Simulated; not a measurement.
# AlFH4O2Si: molecular dynamics, part 2 of 2

Aim: follow the molecule's vibrations and see whether its bonds hold. The start is relaxed first. Runs: 250 steps of 0.5 fs under a Nosé-Hoover thermostat at 700 K; 250 steps of 0.5 fs at constant energy, with velocities drawn for 300 K.

RKS B3LYP/def2-SVP. Earlier steps stand in the parts before.

## 10. The log goes on: dynamics from the start

The log, continued (excerpt; [...] marks lines left out):

```text
md step    75: t =    37.50 fs  T =   144.0 K  F+E_penalty+E_count = -21347.60535651 eV  E_kin = 0.130287 eV  conserved = -21347.47506979 eV  (30 SCF iters)
[...]
md step    99: t =    49.50 fs  T =   119.0 K  F+E_penalty+E_count = -21347.58250804 eV  E_kin = 0.107666 eV  conserved = -21347.47484196 eV  (22 SCF iters)
[...]
md step   123: t =    61.50 fs  T =   206.7 K  F+E_penalty+E_count = -21347.66198417 eV  E_kin = 0.186992 eV  conserved = -21347.47499252 eV  (30 SCF iters)
[...]
md step   147: t =    73.50 fs  T =   172.3 K  F+E_penalty+E_count = -21347.63084536 eV  E_kin = 0.155911 eV  conserved = -21347.47493465 eV  (30 SCF iters)
[...]
md step   171: t =    85.50 fs  T =   105.9 K  F+E_penalty+E_count = -21347.57057990 eV  E_kin = 0.095805 eV  conserved = -21347.47477448 eV  (24 SCF iters)
md step   172: t =    86.00 fs  T =   109.0 K  F+E_penalty+E_count = -21347.57341999 eV  E_kin = 0.098668 eV  conserved = -21347.47475200 eV  (23 SCF iters)
```

## 11. The output, continued: dynamics from the start

The log, continued (excerpt; [...] marks lines left out):

```text
md step   173: t =    86.50 fs  T =   115.3 K  F+E_penalty+E_count = -21347.57909646 eV  E_kin = 0.104281 eV  conserved = -21347.47481536 eV  (23 SCF iters)
[...]
md step   192: t =    96.00 fs  T =   103.4 K  F+E_penalty+E_count = -21347.56853334 eV  E_kin = 0.093522 eV  conserved = -21347.47501151 eV  (30 SCF iters)
[...]
md step   211: t =   105.50 fs  T =   177.4 K  F+E_penalty+E_count = -21347.63561627 eV  E_kin = 0.160495 eV  conserved = -21347.47512103 eV  (29 SCF iters)
[...]
md step   230: t =   115.00 fs  T =   124.9 K  F+E_penalty+E_count = -21347.58777207 eV  E_kin = 0.112984 eV  conserved = -21347.47478816 eV  (23 SCF iters)
[...]
md step   249: t =   124.50 fs  T =   110.3 K  F+E_penalty+E_count = -21347.57452197 eV  E_kin = 0.099791 eV  conserved = -21347.47473064 eV  (24 SCF iters)
[...]
Total energy: -21347.57371832 eV, -784.5088642429 hartree
Atom 0 at    -0.096898    -0.027081    -0.242843 Å, force     0.122395     0.310763    -0.519748 eV/Å
Atom 1 at    -0.282077    -0.129088     1.416097 Å, force    -1.277011    -0.237623     1.807475 eV/Å
Atom 2 at    -1.440896    -0.503570     2.624335 Å, force     0.745950     0.357472    -0.792993 eV/Å
Atom 3 at    -2.264064    -1.605719     2.122919 Å, force    -0.348532    -0.387849    -0.238641 eV/Å
Atom 4 at    -0.793242    -0.977556     3.852867 Å, force     0.420381    -0.063316     0.259504 eV/Å
Atom 5 at    -2.370758     0.587449     3.057035 Å, force     0.246976     0.175958    -0.325024 eV/Å
Atom 6 at     1.359221    -0.426554    -0.997716 Å, force     0.603537    -0.154149     0.283098 eV/Å
Atom 7 at     2.149792    -0.639791    -0.468585 Å, force    -0.493258     0.086400    -0.401136 eV/Å
Atom 8 at    -1.329822     0.587914    -1.161770 Å, force    -0.020437    -0.087654    -0.072535 eV/Å
Dipole moment:     0.243509    -0.163914     0.354308 e Å
```

Run time: 9.4 min. Hardware: 2 threads of Arm Neoverse V1, shared host; peak memory 0.2 GiB.

## 12. Frames and traces

One step in 18; energies are changes from step 0:

```
time (fs)  T (K)  potential energy change (meV/atom)  total energy change (meV/atom)
      0.0    300                                 0.0                            0.00
      9.0    129                                17.3                            0.05
     18.0    169                                13.3                            0.05
     27.0    153                                14.8                            0.06
     36.0    117                                18.4                            0.05
     45.0    205                                 9.5                            0.02
     54.0    132                                16.9                            0.04
     63.0    185                                11.6                            0.04
     72.0    165                                13.6                            0.04
     81.0     90                                21.2                            0.05
     90.0    140                                16.1                            0.04
     99.0    128                                17.3                            0.05
    108.0    121                                18.1                            0.05
    117.0    159                                14.2                            0.04
    125.0    109                                19.3                            0.05
```

time (fs), T (K) and a bar:
```
      0.0        300 ##############################
      5.5        167 ###########
     11.0        133 ######
     16.5        200 ################
     21.5        146 ########
     27.0        153 #########
     32.5        126 #####
     38.0        149 ########
     43.5        205 ################
     49.0        121 ####
     54.5        136 ######
     60.0        217 ##################
     65.0        156 #########
     70.5        155 #########
     76.0        158 ##########
     81.5         91 
     87.0        123 #####
     92.5        110 ###
     98.0        119 ####
    103.5        182 #############
    108.5        113 ###
    114.0        120 ####
    119.5        186 ##############
    125.0        109 ###
```

Maxima of the velocity power spectrum (cm⁻¹, relative height; resolution about 530 cm⁻¹): 1000 (80), 2200 (17).

## 13. Positions and forces

Positions (Å) and forces (eV/Å):

```xyz
9
time_fs=15.5 T=205 dE=0.0859
Al   -0.118   -0.053   -0.295   -0.141    0.153    1.039
O    -0.573   -0.227    1.320    0.173   -0.411   -0.293
Si   -1.361   -0.508    2.734   -0.096    0.473    0.172
H    -2.441   -1.524    2.624   -0.023   -0.117   -0.119
H    -0.394   -0.962    3.767    0.061   -0.057    0.108
H    -1.972    0.790    3.146   -0.055   -0.076    0.185
O     1.382   -0.358   -0.910    1.219   -0.323   -0.287
H     2.266   -0.609   -0.610   -0.554    0.096   -0.093
F    -1.233    0.638   -1.262   -0.583    0.261   -0.711
9
time_fs=31.0 T=152 dE=0.1339
Al   -0.101   -0.068   -0.264    0.148    0.841   -1.533
O    -0.533   -0.179    1.334   -0.234   -0.099    1.104
Si   -1.387   -0.503    2.723    0.198   -0.196   -0.219
H    -2.348   -1.583    2.400   -0.238   -0.100    0.062
H    -0.458   -1.000    3.762    0.178   -0.069    0.152
H    -2.108    0.658    3.316    0.019    0.141   -0.226
O     1.421   -0.383   -0.967    0.009   -0.073    0.433
H     2.308   -0.590   -0.622   -0.849    0.129   -0.154
F    -1.280    0.644   -1.250    0.769   -0.574    0.380
9
time_fs=47.0 T=162 dE=0.1249
Al   -0.084   -0.024   -0.297   -0.218   -0.110    2.120
O    -0.485   -0.143    1.399    0.502   -0.158   -1.337
Si   -1.410   -0.523    2.720    0.036    0.553   -0.492
H    -2.400   -1.563    2.386   -0.227   -0.321   -0.060
H    -0.530   -1.018    3.787    0.187   -0.107    0.380
H    -2.164    0.689    3.159    0.061   -0.036    0.124
O     1.393   -0.401   -1.010    0.724   -0.284    0.521
H     2.136   -0.676   -0.441   -0.384    0.134   -0.490
F    -1.268    0.600   -1.219   -0.679    0.330   -0.766
9
time_fs=62.5 T=194 dE=0.0966
Al   -0.079    0.024   -0.234   -0.128    0.028   -1.321
O    -0.411   -0.143    1.392   -0.607   -0.517    1.246
Si   -1.421   -0.532    2.689    0.480    1.003   -0.520
H    -2.388   -1.590    2.378   -0.269   -0.302   -0.306
H    -0.650   -0.980    3.850    0.444   -0.208    0.287
H    -2.135    0.706    3.117   -0.093   -0.047   -0.079
O     1.370   -0.428   -1.016   -0.447    0.194    0.305
H     2.095   -0.831   -0.532    0.165   -0.039    0.027
F    -1.297    0.574   -1.248    0.455   -0.113    0.361
9
time_fs=78.0 T=105 dE=0.1766
Al   -0.087    0.065   -0.226   -0.009   -0.718    0.570
O    -0.372   -0.186    1.452    0.916    0.878   -1.875
Si   -1.410   -0.516    2.650   -0.685   -0.014    0.367
H    -2.300   -1.565    2.142   -0.469   -0.441    0.086
H    -0.606   -1.011    3.764    0.108   -0.145    0.634
H    -2.258    0.651    3.047    0.134    0.012    0.058
O     1.323   -0.442   -0.977   -0.668    0.568   -0.344
H     2.112   -0.904   -0.746    0.680   -0.350    0.344
F    -1.295    0.547   -1.252   -0.006    0.210    0.159
9
time_fs=94.0 T=86 dE=0.1940
Al   -0.098    0.058   -0.215    0.113   -0.263   -0.767
O    -0.291   -0.157    1.415   -1.295   -0.447    2.064
Si   -1.424   -0.529    2.634    0.631    1.138   -0.621
H    -2.360   -1.582    2.249   -0.314   -0.407   -0.395
H    -0.787   -0.973    3.870    0.516   -0.192    0.348
H    -2.199    0.702    2.996    0.022   -0.069   -0.152
O     1.296   -0.441   -0.965   -0.049    0.287   -0.768
H     2.091   -0.851   -0.667    0.721   -0.332    0.348
F    -1.294    0.544   -1.236   -0.346    0.285   -0.057
9
time_fs=109.5 T=102 dE=0.1796
Al   -0.103    0.021   -0.223    0.109   -0.189    0.266
O    -0.309   -0.150    1.494    1.062    0.323   -2.421
Si   -1.420   -0.520    2.615   -0.690    0.667    0.541
H    -2.315   -1.568    2.120   -0.385   -0.464   -0.061
H    -0.698   -0.965    3.807    0.049   -0.173    0.553
H    -2.219    0.728    2.860   -0.062   -0.221    0.257
O     1.351   -0.446   -1.010   -0.691    0.305    0.414
H     2.069   -0.720   -0.434    0.270   -0.111    0.004
F    -1.327    0.572   -1.221    0.339   -0.137    0.446
9
time_fs=125.0 T=109 dE=0.1733
Al   -0.097   -0.027   -0.243    0.122    0.311   -0.520
O    -0.282   -0.129    1.416   -1.277   -0.238    1.808
Si   -1.441   -0.504    2.624    0.746    0.357   -0.793
H    -2.264   -1.606    2.123   -0.348   -0.388   -0.239
H    -0.793   -0.978    3.853    0.420   -0.063    0.260
H    -2.371    0.587    3.057    0.247    0.176   -0.325
O     1.359   -0.427   -0.998    0.604   -0.154    0.283
H     2.150   -0.640   -0.469   -0.493    0.086   -0.401
F    -1.330    0.588   -1.162   -0.020   -0.088   -0.072
```

On run 2: The temperature starts at 300 K and averages 137 K in the second half, where it ranges from 86 to 194 K; a mean near half the start is what vibrations about a minimum give, since they share energy equally between motion and strain. The total energy strays from its start by at most 0.07 meV/atom, 0.5 % of the mean kinetic energy, which is good for a step of 0.5 fs. The bonds all hold.

## 14. Outcome

What follows sums up all 2 parts.

| quantity | value |
| --- | --- |
| relaxation of the start | 15 moves, 0.562 eV lower |
| run 1: length | 250 steps of 0.5 fs |
| run 1: temperature, first and last step | 700 and 421 K |
| run 1: temperature, second half | mean 445 K, from 257 to 663 K |
| run 1: potential energy, second half | +42 meV/atom from this run's first step |
| run 1: largest change of the conserved energy | 0.54 meV/atom |
| run 1: bonds formed or broken | 0 |
| run 2: length | 250 steps of 0.5 fs |
| run 2: temperature, first and last step | 300 and 109 K |
| run 2: temperature, second half | mean 137 K, from 86 to 194 K |
| run 2: potential energy, second half | +16 meV/atom from this run's first step |
| run 2: largest change of the total energy | 0.07 meV/atom |
| run 2: bonds formed or broken | 0 |

In words: Mean temperatures of the second halves: 445 K, 137 K. No bond formed or broke in any run. Averages from a run of 125 fs with 9 atoms are rough. The nuclei move classically, without zero-point motion, which matters most for hydrogen.
